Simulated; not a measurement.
# Mg2AlCdC6N6: one candidate of a structure search, part 2 of 3

Where does this trial cell of Mg2AlCdC6N6 go when cell and atoms are let free?

DFT PBE, scalar-relativistic, plane waves, PAW.

**4. Coarse relaxation**

File input.yaml:

```yaml
crystal:
  lattice:
    - [0.0, 5.1425, 5.1425]
    - [5.1425, 0.0, 5.1425]
    - [5.1425, 5.1425, 0.0]
  atoms:
    - { symbol: Mg, position: [0.25, 0.25, 0.25] }
    - { symbol: Mg, position: [0.75, 0.75, 0.75] }
    - { symbol: Al, position: [0.0, 0.0, 0.0] }
    - { symbol: Cd, position: [0.5, 0.5, 0.5] }
    - { symbol: C, position: [0.81769567, 0.18230433, 0.18230433], spin: 1.0 }
    - { symbol: C, position: [0.18230433, 0.81769567, 0.18230433], spin: 1.0 }
    - { symbol: C, position: [0.18230433, 0.18230433, 0.81769567], spin: 1.0 }
    - { symbol: C, position: [0.18230433, 0.81769567, 0.81769567], spin: 1.0 }
    - { symbol: C, position: [0.81769567, 0.18230433, 0.81769567], spin: 1.0 }
    - { symbol: C, position: [0.81769567, 0.81769567, 0.18230433], spin: 1.0 }
    - { symbol: "N", position: [0.70393777, 0.29606223, 0.29606223], spin: 1.0 }
    - { symbol: "N", position: [0.29606223, 0.70393777, 0.29606223], spin: 1.0 }
    - { symbol: "N", position: [0.29606223, 0.29606223, 0.70393777], spin: 1.0 }
    - { symbol: "N", position: [0.29606223, 0.70393777, 0.70393777], spin: 1.0 }
    - { symbol: "N", position: [0.70393777, 0.29606223, 0.70393777], spin: 1.0 }
    - { symbol: "N", position: [0.70393777, 0.70393777, 0.29606223], spin: 1.0 }
basis:
  ecutwfc: 420
kpoints:
  mp_grid: { grid: [4, 4, 4] }
hamiltonian:
  xc: pbe
scf:
  occupations: { method: gaussian, width: 0.1 }
  lower_state_search: "off"
output:
  forces: true
  stress: true
  eigenvalues: true
  populations: true
magnetization:
  spin_polarized: true
relax:
  adjacent_minimum: "off"
  f_tol: 0.04
  max_steps: 70
  cell: { stress_tol: 0.4 }
```

On the command line:

```sh
> dft run input.yaml --threads 1 --pin off --max-ram 2560MiB --backend cpu --events-out ev --progress --plain --runs-dir out
```

What it wrote:

```text
Warning: RAYON_NUM_THREADS=1 ignored (pool sized by the plan → 1); use --threads N
Engine: dft, x86_64-unknown-linux-gnu
Pseudopotentials: kind: paw
Pseudopotential: Mg, paw, valence charge 10, recommended cutoff 420 eV (normal), Mg.paw
Pseudopotential: Al, paw, valence charge 3, recommended cutoff 420 eV (normal), Al.paw
Pseudopotential: Cd, paw, valence charge 20, recommended cutoff 420 eV (normal), Cd.paw
Pseudopotential: C, paw, valence charge 4, recommended cutoff 420 eV (normal), C.paw
Pseudopotential: N, paw, valence charge 5, recommended cutoff 420 eV (normal), N.paw
Functional definition: PBE
  parameter kappa = 0.804
  parameter beta = 0.06672455060314922
  exchange = pbe_x(kappa = kappa, mu = beta*pi^2/3)
  correlation = pbe_c(beta = beta)
Crystal: 16 atoms, lattice volume = 271.990 Å³
Basis set: ecut = 420 eV, 5209 PW (Γ), exchange–correlation on 100×100×100 points (8 copies of the dense FFT grid, shifted against one another)
Bands: 71, of which v1, the nominal top of the filled ones, is band 49 counted from 1 (48 counted from 0)
Symmetry: 48 space group operations
Space group: Fm-3m (ITA 225), of the structure as read, at distance tolerance 6.5e-5 Å
Magnetic group: BNS 225.116 (UNI 1618), of the structure as read, at distance tolerance 6.5e-5 Å
k-points: 8 of 64
Non-local potential: Mg, projectors of the file, l = 0: 3, l = 1: 2, l = 2: 1
Non-local potential: Al, projectors of the file, l = 0: 2, l = 1: 2, l = 2: 1
Non-local potential: Cd, projectors of the file, l = 0: 3, l = 1: 2, l = 2: 2, l = 3: 1
Non-local potential: C, projectors of the file, l = 0: 2, l = 1: 2, l = 2: 1
Non-local potential: N, projectors of the file, l = 0: 2, l = 1: 2, l = 2: 1
PAW form: soft (Blöchl's): semilocal exchange-correlation on the pseudo side does not see the compensation charge
PAW one-centre angular grid: Mg, 110 points (default); XC on 64 Gauss nodes
PAW one-centre angular grid: Al, 110 points (default); XC on 64 Gauss nodes
PAW one-centre angular grid: Cd, 590 points (default); XC on 64 Gauss nodes
PAW one-centre angular grid: C, 110 points (default); XC on 64 Gauss nodes
PAW one-centre angular grid: N, 110 points (default); XC on 64 Gauss nodes
Starting moments: Σ|m| = 12 μB on 12 of 16 sites
Initial wavefunctions: pseudopotential atomic-orbital guess
Functional: x = pbe(κ = 0.804, μ = 0.2195149727645171), c = pbe(β = 0.06672455060314922)
SCF iter   1: F=—  HF=-16442.819236 eV  |F-HF|=—  |Δ(HF+E_count)|=         —  Δρ=8.27e-2 (↑4.76e-2 ↓8.27e-2)  dr2=2.87e1  dr2_m=5.00e0  M=1.773 μB ∫|m|=1.928 μB  β_m=0.30  ethr=3.10e-3  ⟨swp⟩=7.4  Hψ=5004  notcnv=0  defer=1
preconditioner: auto → Kerker (q_TF=auto, 2.298 Å⁻¹)  [metal: Δε(μ)=0.038 eV  Ē_g=11.046 eV  σ=0.100 eV  W_gap=0.21  n_scr=58 (ndim 8)  ℏωp=17.6 eV  f_vac=0.021  D(μ)=12.50/eV (n_scr^D=112)]
spin=Collinear: Kerker preconditioning applied to the charge; magnetization (m = ρ↑ − ρ↓) channel mixes plain (no charge-response kernel on spin).
SCF iter   2: F=—  HF=-16440.500879 eV  |F-HF|=—  |Δ(HF+E_count)|=    2.32e0  Δρ=5.85e-2 (↑3.94e-2 ↓5.85e-2)  dr2=1.08e1  dr2_m=3.25e0  M=0.655 μB ∫|m|=1.117 μB  β_m=0.30  ethr=3.10e-3  ⟨swp⟩=2.0  Hψ=1966  notcnv=0  defer=216
SCF iter   3: F=—  HF=-16438.184383 eV  |F-HF|=—  |Δ(HF+E_count)|=    2.32e0  Δρ=3.20e-2 (↑2.33e-2 ↓3.20e-2)  dr2=1.71e0  dr2_m=1.61e0  M=0.810 μB ∫|m|=1.139 μB  β_m=0.30  ethr=3.10e-3  ⟨swp⟩=2.9  Hψ=2089  notcnv=0  defer=215
SCF iter   4: F=—  HF=-16438.229092 eV  |F-HF|=—  |Δ(HF+E_count)|=   4.47e-2  Δρ=1.96e-2 (↑1.84e-2 ↓1.96e-2)  dr2=5.37e-1  dr2_m=8.11e-1  M=0.914 μB ∫|m|=1.153 μB  β_m=0.30  ethr=1.77e-3  ⟨swp⟩=3.0  Hψ=1892  notcnv=0  defer=235
SCF iter   5: F=—  HF=-16438.405347 eV  |F-HF|=—  |Δ(HF+E_count)|=   1.76e-1  Δρ=1.38e-2 (↑1.38e-2 ↓1.27e-2)  dr2=1.78e-1  dr2_m=4.16e-1  M=0.968 μB ∫|m|=1.140 μB  β_m=0.30  ethr=5.54e-4  ⟨swp⟩=2.8  Hψ=1690  notcnv=0  defer=235
SCF iter   6: F=—  HF=-16438.530457 eV  |F-HF|=—  |Δ(HF+E_count)|=   1.25e-1  Δρ=9.72e-3 (↑9.08e-3 ↓9.72e-3)  dr2=3.56e-2  dr2_m=2.14e-1  M=0.990 μB ∫|m|=1.115 μB  β_m=0.30  ethr=1.83e-4  ⟨swp⟩=2.1  Hψ=1510  notcnv=0  defer=234
SCF iter   7: F=—  HF=-16438.606578 eV  |F-HF|=—  |Δ(HF+E_count)|=   7.61e-2  Δρ=7.22e-3 (↑6.29e-3 ↓7.22e-3)  dr2=1.95e-2  dr2_m=1.11e-1  M=0.997 μB ∫|m|=1.091 μB  β_m=0.30  ethr=3.67e-5  ⟨swp⟩=1.9  Hψ=1150  notcnv=0  defer=234
Mixer restart at iter 7: flushing history
spin-set hold released at iteration 7 (site moments contracting): the magnetisation degrees of freedom join the quasi-Newton model from the next iteration; the mixer history was flushed
SCF iter   8: F=—  HF=-16438.646142 eV  |F-HF|=—  |Δ(HF+E_count)|=   3.96e-2  Δρ=5.20e-3 (↑4.56e-3 ↓5.20e-3)  dr2=1.41e-2  dr2_m=5.79e-2  M=0.999 μB ∫|m|=1.070 μB  β_m=0.65  ethr=2.01e-5  ⟨swp⟩=2.1  Hψ=1087  notcnv=0  defer=232
SCF iter   9: F=—  HF=-16438.691861 eV  |F-HF|=—  |Δ(HF+E_count)|=   4.57e-2  Δρ=3.93e-4 (↑3.68e-4 ↓3.93e-4)  dr2=4.02e-3  dr2_m=8.51e-5  M=1.000 μB ∫|m|=1.009 μB  β_m=0.79  ethr=1.45e-5  ⟨swp⟩=2.2  Hψ=1538  notcnv=0  defer=232
SCF iter  10: F=—  HF=-16438.692605 eV  |F-HF|=—  |Δ(HF+E_count)|=   7.44e-4  Δρ=3.03e-4 (↑3.03e-4 ↓2.16e-4)  dr2=2.09e-3  dr2_m=1.07e-5  M=1.000 μB ∫|m|=1.006 μB  β_m=0.90  ethr=4.14e-6  ⟨swp⟩=2.6  Hψ=1565  notcnv=0  defer=231
SCF iter  11: F=—  HF=-16438.693016 eV  |F-HF|=—  |Δ(HF+E_count)|=   4.11e-4  Δρ=1.77e-4 (↑1.77e-4 ↓1.20e-4)  dr2=2.97e-4  dr2_m=1.12e-5  M=1.000 μB ∫|m|=1.004 μB  β_m=0.84  ethr=2.15e-6  ⟨swp⟩=2.0  Hψ=1415  notcnv=0  defer=231
SCF iter  12: F=—  HF=-16438.692991 eV  |F-HF|=—  |Δ(HF+E_count)|=   2.50e-5  Δρ=5.29e-5 (↑4.29e-5 ↓5.29e-5)  dr2=1.47e-5  dr2_m=3.63e-6  M=1.000 μB ∫|m|=1.004 μB  β_m=0.86  ethr=3.06e-7  ⟨swp⟩=2.0  Hψ=1635  notcnv=0  defer=231
SCF iter  13: F=—  HF=-16438.693047 eV  |F-HF|=—  |Δ(HF+E_count)|=   5.62e-5  Δρ=2.05e-5 (↑1.66e-5 ↓2.05e-5)  dr2=2.40e-6  dr2_m=5.16e-7  M=1.000 μB ∫|m|=1.004 μB  β_m=0.93  ethr=1.52e-8  ⟨swp⟩=2.1  Hψ=1745  notcnv=0  defer=231
SCF iter  14: F=—  HF=-16438.693048 eV  |F-HF|=—  |Δ(HF+E_count)|=   5.62e-7  Δρ=5.78e-6 (↑5.78e-6 ↓4.26e-6)  dr2=5.52e-7  dr2_m=2.15e-8  M=1.000 μB ∫|m|=1.004 μB  β_m=0.97  ethr=2.47e-9  ⟨swp⟩=2.0  Hψ=1635  notcnv=0  defer=231
iter 15 did not close the SCF: its close was put off for a magnetic moment that had not settled (scf_convergence_deferred on its scf_iter line)
SCF iter  15: F=-16438.693048 eV  HF=-16438.693048 eV  |F-HF|=1.89e-9  |Δ(HF+E_count)|=   4.69e-8  Δρ=1.86e-6 (↑1.86e-6 ↓1.78e-6)  dr2=5.65e-8  dr2_m=1.64e-9  M=1.000 μB ∫|m|=1.004 μB  β_m=0.98  ethr=1.03e-10  ⟨swp⟩=9.9  Hψ=6280  notcnv=0
iter 16 did not close the SCF: its close was put off for a magnetic moment that had not settled (scf_convergence_deferred on its scf_iter line)
SCF iter  16: F=-16438.693048 eV  HF=-16438.693048 eV  |F-HF|=4.82e-9  |Δ(HF+E_count)|=   1.09e-8  Δρ=7.38e-7 (↑7.04e-7 ↓7.38e-7)  dr2=4.19e-9  dr2_m=6.78e-10  M=1.000 μB ∫|m|=1.004 μB  β_m=0.99  ethr=5.82e-11  ⟨swp⟩=1.4  Hψ=2925  notcnv=0
iter 17 did not close the SCF: its close was put off for a magnetic moment that had not settled (scf_convergence_deferred on its scf_iter line)
SCF iter  17: F=-16438.693048 eV  HF=-16438.693048 eV  |F-HF|=9.82e-10  |Δ(HF+E_count)|=   5.93e-9  Δρ=2.84e-7 (↑2.59e-7 ↓2.84e-7)  dr2=4.45e-10  dr2_m=1.16e-10  M=1.000 μB ∫|m|=1.004 μB  β_m=1.00  ethr=4.32e-12  ⟨swp⟩=1.3  Hψ=2949  notcnv=0
SCF iter  18: F=-16438.693048 eV  HF=-16438.693048 eV  |F-HF|=5.46e-11  |Δ(HF+E_count)|=   1.23e-9  Δρ=5.48e-8 (↑4.76e-8 ↓5.48e-8)  dr2=2.26e-11  dr2_m=2.93e-12  M=1.000 μB ∫|m|=1.004 μB  ethr=1.00e-12  ⟨swp⟩=1.3  Hψ=2828  notcnv=0
SCF 1 converged in 18 iterations: F = -16438.693048 eV  dr2 = 2.26e-11
relax step   1: F+E_penalty+E_count = -16438.69304796 eV  Δ(F+E_penalty+E_count) = +0.000e0 eV  max|allowed force component| = 3.333e0 eV/Å  Δτ_max = 0.0000 Å  P = +15.269 GPa  Ω = 271.990 Å³  (18 SCF iters, dr2 threshold 1.00e-7 eV, accepted)
[... from here on, the SCF cycles and remarks between the steps are left out ...]
relax step   2: F+E_penalty+E_count = -16441.57118909 eV  Δ(F+E_penalty+E_count) = -2.878e0 eV  max|allowed force component| = 1.177e0 eV/Å  Δτ_max = 0.0675 Å  P = +5.068 GPa  Ω = 313.747 Å³  energy of the carried Pulay correction = -7.816e-2 eV  (12 SCF iters, dr2 threshold 1.60e-6 eV, accepted)
relax step   3: F+E_penalty+E_count = -16442.08916950 eV  Δ(F+E_penalty+E_count) = -5.180e-1 eV  max|allowed force component| = 1.401e-1 eV/Å  Δτ_max = 0.0403 Å  P = +1.082 GPa  Ω = 334.929 Å³  energy of the carried Pulay correction = -1.137e-1 eV  (11 SCF iters, dr2 threshold 1.60e-6 eV, accepted)
relax step   4: F+E_penalty+E_count = -16442.10553708 eV  Δ(F+E_penalty+E_count) = -1.637e-2 eV  max|allowed force component| = 3.654e-2 eV/Å  Δτ_max = 0.0074 Å  P = +0.105 GPa  Ω = 340.838 Å³  energy of the carried Pulay correction = -1.232e-1 eV  (8 SCF iters, dr2 threshold 1.60e-6 eV, accepted)
relax step   5: F+E_penalty+E_count = -16442.47371976 eV  Δ(F+E_penalty+E_count) = -3.682e-1 eV  max|allowed force component| = 5.380e-2 eV/Å  Δτ_max = 0.0000 Å  P = +1.392 GPa  Ω = 340.838 Å³  stress off target by 1.39e0 GPa  SCF on the basis re-selected at this cell (its energy is not comparable with the rows above)  (7 SCF iters)
relax step   6: F+E_penalty+E_count = -16442.50612238 eV  Δ(F+E_penalty+E_count) = -3.240e-2 eV  max|allowed force component| = 2.630e-2 eV/Å  Δτ_max = 0.0045 Å  P = +0.355 GPa  Ω = 349.635 Å³  energy of the carried Pulay correction = -1.593e-2 eV  (9 SCF iters, dr2 threshold 1.60e-6 eV, accepted)
relax step   7: F+E_penalty+E_count = -16442.52240435 eV  Δ(F+E_penalty+E_count) = -1.628e-2 eV  max|allowed force component| = 2.536e-2 eV/Å  Δτ_max = 0.0000 Å  P = +0.361 GPa  Ω = 349.635 Å³  stress off target by 3.61e-1 GPa  SCF on the basis re-selected at this cell (its energy is not comparable with the rows above)  (5 SCF iters)
basis re-selected at this cell: Δ(F+E_penalty+E_count) = -1.628e-2 eV, ΔP = +0.006 GPa vs the last step (what re-selecting the basis moved, of the pressure what is left beyond the Pulay correction that the steps carried, after the strain that the cell walked since its last selection, with what the two solves' SCF thresholds leave and, on support functions, any second-order correction that the steps lacked; it is no measure of the basis error at this ecutwfc). This SCF's stress stands 3.61e-1 GPa from its target on what of the cell is left free (relax.cell.stress_tol is 4.00e-1 GPa) and its largest allowed force component is 2.54e-2 eV/Å (relax.f_tol is 4.00e-2 eV/Å): within both
SCF converged after 5 iterations
Magnetization: 1.0000 μB (49.0000 up, 48.0000 down)
Absolute magnetization: 1.0056 μB (∫|ρ↑−ρ↓|, with the PAW one-centre terms)
Spin contamination: 0.0009 ħ² per cell (⟨S²⟩ above its minimum at these occupations)
Per-site moments (μB) at R_I (Å): [(0.36089216904462157, 1.6418338921907485), (0.36089216904462124, 1.6418338921907483), (7.065887759339567e-5, 0.8609623140893782), (4.3478549199725396e-5, 0.9644005882787826), (0.000841069899365682, 0.4811304068675215), (0.0008410698993656465, 0.4811304068675215), (0.0008410698993656941, 0.4811304068675215), (0.000841069899365704, 0.48113040686752284), (0.0008410698993657102, 0.48113040686752284), (0.0008410698993657143, 0.48113040686752245), (0.0031921833343385225, 0.4811304068675215), (0.0031921833343385034, 0.4811304068675215), (0.0031921833343385377, 0.4811304068675215), (0.003192183334338521, 0.48113040686752284), (0.003192183334338546, 0.48113040686752284), (0.0031921833343385507, 0.48113040686752245)]
Free energy (F): -16442.522404 eV
Harris-Foulkes:  -16442.522404 eV  (|F-HF|=1.60e-10)
Internal energy: -16442.492899 eV  (E = F + TS)
E sigma→0 (E₀):  -16442.507652 eV
Entropy (-TS):   -0.029506 eV (-1.844 meV/atom)
Fermi energy:    1.850894 eV
--- Per-component energies (eV) ---
  E_band       = -1766.610027
  E_kinetic    = 1956.453904
  E_local      = -12543.591764  (includes V_loc(G=0)·N_el)
  E_nonlocal   = 696.534279
  E_hartree    = 4997.675371
  E_xc         = -898.254072
  E_vxc        = -1105.480188  (∫ρ·V_xc dr)
  E_paw        = -6500.568740  (= ΣΔE_a)
  E_vpaw       = -765.878997  (= ΣTr[D̂ρ^β])
  E_aug_tail   = 0.000627  (compensation charges beyond the density's cutoff)
  E_ewald      = -4150.742502
  E_smearing   = -0.029506  (= −TS)
  E_closure    = 0.000000  (closes the sum)
  Σ components = -16442.522404   (vs F -16442.522404, Δ=0.00e0)
--- Forces (eV/Å), atoms counted from 1 ---
  atom   1  Mg     0.00000000    -0.00000000    -0.00000000
  atom   2  Mg    -0.00000000     0.00000000     0.00000000
  atom   3  Al     0.00000000    -0.00000000     0.00000000
  atom   4  Cd     0.00000000    -0.00000000     0.00000000
  atom   5  C     -0.02535687    -0.00000000    -0.00000000
  atom   6  C     -0.00000000    -0.02535687    -0.00000000
  atom   7  C     -0.00000000     0.00000000    -0.02535687
  atom   8  C      0.02535687     0.00000000     0.00000000
  atom   9  C      0.00000000     0.02535687     0.00000000
  atom  10  C      0.00000000     0.00000000     0.02535687
  atom  11  N     -0.01475077     0.00000000     0.00000000
  atom  12  N      0.00000000    -0.01475077     0.00000000
  atom  13  N      0.00000000    -0.00000000    -0.01475077
  atom  14  N      0.01475077    -0.00000000    -0.00000000
  atom  15  N     -0.00000000     0.01475077    -0.00000000
  atom  16  N     -0.00000000     0.00000000     0.01475077
  max |Σ_I F_I| component: 8.67e-18 eV/Å
--- Stress (GPa, compression-positive) ---
        0.361245      -0.000000      -0.000000
       -0.000000       0.361245      -0.000000
       -0.000000      -0.000000       0.361245
  P = ⅓ Tr σ = 0.3612 GPa (3.612 kbar)
--- Band table (eV; the first three rows and the last of 16) ---
  k-point 0 ↑: bands = ["-99.8090", "-74.7367", "-74.7367", "-60.9073", "-60.9073", "-60.9073", "-41.5032", "-41.5032", "-41.5032", "-41.5032", "-41.5032", "-41.5032", "-16.3885", "-16.2634", "-16.2634", "-16.2634", "-16.2258", "-16.2258", "-7.7735", "-6.8868", "-6.8868", "-5.8993", "-5.8993", "-5.8993", "-5.5295", "-5.5295", "-5.5295", "-5.3696", "-3.2375", "-3.2375", "-3.1529", "-3.1529", "-3.1529", "-2.9290", "-2.9290", "-2.9290", "-2.2872", "-2.2872", "-2.2872", "-2.2502", "-2.2502", "-2.2502", "-1.9270", "-1.9270", "-1.9270", "-0.8543", "-0.8543", "0.7744", "1.2853", "4.1144", "4.1144", "4.1144", "5.2870", "5.2870", "5.2870", "5.4018", "5.4018", "5.4018", "5.9808", "5.9808", "5.9808", "6.2178", "6.3200", "6.3200", "6.3200", "7.5749", "7.5749", "7.6258", "7.6258", "7.6258", "8.4228"]
[... 3 lines left out ...]
--- Relaxed structure (5 steps of the walk, 5 accepted, 2 SCFs on fresh bases) ---
  F+E_penalty+E_count = -16442.52240435 eV   max|allowed force component| = 2.536e-2 eV/Å   (the final SCF, on the basis selected at the relaxed cell)
  cell:  # Å, volume = 349.6349 Å³
    - [1.5604576850742761e-34, 5.591498931480444, 5.591498931480444]
    - [5.591498931480444, -1.7324264911845005e-33, 5.591498931480444]
    - [5.591498931480444, 5.591498931480444, -3.8215290246716928e-34]
  atoms:
    - { symbol: Mg, position: [0.24999999999999997, 0.24999999999999997, 0.24999999999999997] }
    - { symbol: Mg, position: [0.7499999999999999, 0.7499999999999999, 0.7499999999999999] }
    - { symbol: Al, position: [3.2942457841684326e-19, 2.1346712681410937e-19, -4.480174266469219e-20] }
    - { symbol: Cd, position: [0.49999999999999994, 0.49999999999999994, 0.49999999999999994] }
    - { symbol: C, position: [0.8133611941032073, 0.18663880589679255, 0.18663880589679255] }
    - { symbol: C, position: [0.18663880589679255, 0.8133611941032073, 0.18663880589679255] }
    - { symbol: C, position: [0.18663880589679252, 0.18663880589679252, 0.8133611941032074] }
    - { symbol: C, position: [0.18663880589679238, 0.8133611941032075, 0.8133611941032075] }
    - { symbol: C, position: [0.8133611941032075, 0.18663880589679238, 0.8133611941032075] }
    - { symbol: C, position: [0.8133611941032075, 0.8133611941032075, 0.18663880589679238] }
    - { symbol: N, position: [0.7090620823431657, 0.29093791765683413, 0.29093791765683413] }
    - { symbol: N, position: [0.29093791765683413, 0.7090620823431657, 0.29093791765683413] }
    - { symbol: N, position: [0.29093791765683413, 0.29093791765683413, 0.7090620823431657] }
    - { symbol: N, position: [0.2909379176568341, 0.7090620823431658, 0.7090620823431657] }
    - { symbol: N, position: [0.7090620823431658, 0.2909379176568341, 0.7090620823431657] }
    - { symbol: N, position: [0.7090620823431658, 0.7090620823431658, 0.2909379176568341] }
--- Löwdin populations: 16 sites ---
  site symbol       q [e]    m [muB]
     0     Mg      9.4895     0.4842
     1     Mg      9.4895     0.4842
     2     Al      2.4751     0.0011
     3     Cd     18.5124    -0.0003
     4      C      4.0724    -0.0005
     5      C      4.0724    -0.0005
     6      C      4.0724    -0.0005
     7      C      4.0724    -0.0005
     8      C      4.0724    -0.0005
     9      C      4.0724    -0.0005
    10      N      5.3168     0.0052
    11      N      5.3168     0.0052
    12      N      5.3168     0.0052
    13      N      5.3168     0.0052
    14      N      5.3168     0.0052
    15      N      5.3168     0.0052
  spilling = 0.007204 (of n_electrons = 97.000000)
```

Run time: 2.3 min. Hardware: 1 thread of Intel Xeon Platinum 8375C at 2.90GHz (Ice Lake), shared host; peak memory 0.92 GiB.

The steps of the relaxation:

| step | E - E(step 1) (eV/cell) | largest force component (eV/Å) | pressure (GPa) | volume (Å³) |
| --- | --- | --- | --- | --- |
| 1 | 0.0000 | 3.3327 | 15.27 | 271.99 |
| 2 | -2.8781 | 1.1774 | 5.07 | 313.75 |
| 3 | -3.3961 | 0.1401 | 1.08 | 334.93 |
| 4 | -3.4125 | 0.0365 | 0.11 | 340.84 |
| 5 | -3.7807 | 0.0538 | 1.39 | 340.84 |
| 6 | -3.8131 | 0.0263 | 0.36 | 349.63 |
| 7 | -3.8294 | 0.0254 | 0.36 | 349.63 |

Step 1 is the start. Steps 5, 7 each repeat the geometry before them on a plane-wave basis chosen anew, so the energy can jump there without any move.

|  | before | after | change |
| --- | --- | --- | --- |
| a (Å) | 7.273 | 7.908 | +8.7 % |
| b (Å) | 7.273 | 7.908 | +8.7 % |
| c (Å) | 7.273 | 7.908 | +8.7 % |
| volume (Å³/atom) | 17.00 | 21.85 | +28.5 % |
| shortest distance (Å) | 1.170 | 1.166 | -0.3 % |
| space group (0.01 Å) | Fm-3m | Fm-3m | same |

Forces and stress were held to the start's 48 operations: a distortion of lower symmetry was not tested.

Per atom:

```csv
atom,moment in the atom's sphere (μB),Löwdin electrons
Mg1,0.36,9.49
Mg2,0.36,9.49
Al3,0.00,2.48
Cd4,0.00,18.51
C5,0.00,4.07
C6,0.00,4.07
C7,0.00,4.07
C8,0.00,4.07
C9,0.00,4.07
C10,0.00,4.07
N11,0.00,5.32
N12,0.00,5.32
N13,0.00,5.32
N14,0.00,5.32
N15,0.00,5.32
N16,0.00,5.32
```

The Löwdin counts miss 0.70 of the 97 electrons, which the atomic orbitals do not span, so they are no charges.

(Part 2 of 3 ends here.)
